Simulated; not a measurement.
Working through an atomisation energy of CH₆Al₂O, SMILES [CH3][Al]([OH])[AlH2]

Computed with the Python package of the program (0.2.0).

Typed at the interpreter:
```pycon
>>> from collections import Counter
>>> import dft as az
>>> def single_point(molecule, charge=0, unpaired=0):
...     calc = molecule.calculation().basis(gaussian="cc-pVTZ").functional("PBE")
...     if charge:
...         calc = calc.charge(charge)
...     if unpaired:
...         calc = calc.spin("collinear", total=unpaired)
...     return calc.run(threads=1).report["free_energy_ev"]
...
>>> molecule = (
...     az.Crystal.molecule()
...     .atom("C", (-0.8277, -0.1389, -1.5533))
...     .atom("Al", (-0.0895, -0.4786, 0.2203))
...     .atom("O", (-0.0805, -2.193, 0.8465))
...     .atom("Al", (0.9339, 1.3901, 1.5737))
...     .atom("H", (-1.2377, -1.0462, -2.0358))
...     .atom("H", (-1.724, 0.6281, -1.451))
...     .atom("H", (-0.0771, 0.3607, -2.2166))
...     .atom("H", (0.8527, -2.5417, 0.5299))
...     .atom("H", (1.5028, 1.0932, 3.0513))
...     .atom("H", (0.8302, 2.875, 1.038))
... )
>>> # Hund ground states
>>> unpaired = {"C": 2, "Al": 1, "O": 2, "H": 1}
>>> counts = Counter(site.symbol for site in molecule.cartesian_sites)
>>> atom_energy = {s: single_point(az.Crystal.molecule().atom(s, (0, 0, 0)), 0, unpaired[s]) for s in counts}
>>> whole = single_point(molecule, 0, 0)
>>> for s, e in atom_energy.items():
...     print(f"{s:2s} x{counts[s]}  {e:14.5f} eV")
...
C  x1     -1028.45225 eV
Al x2     -6591.39566 eV
O  x1     -2040.98757 eV
H  x6       -13.59534 eV
>>> print(f"CH6Al2O: {whole:.5f} eV")
CH6Al2O: -16366.40084 eV
>>> split = sum(counts[s] * e for s, e in atom_energy.items()) - whole
>>> print(f"atomisation energy (no zero-point term): {split:.3f} eV, {split / sum(counts.values()):.3f} eV an atom")
atomisation energy (no zero-point term): 32.598 eV, 3.260 eV an atom
```

32.598 eV from the electronic energies, without the zero-point term.

Caveats:
- Total energies depend on the basis set; only differences at equal settings carry meaning.
- The geometry is a force-field or estimated start, not a minimum of this method, and the basis set is short of its limit. All parts are taken at fixed geometry, without zero-point energy.
- For Al to Cl the sets with a tight d function, cc-pV(X+d)Z, are usual.
- This functional overbinds, so such energies come out a few per cent too high (LDA far more).
- Timing: 8.1 s on 1 thread of Arm Neoverse V1, with other jobs on the host, peak memory 0.29 GiB.
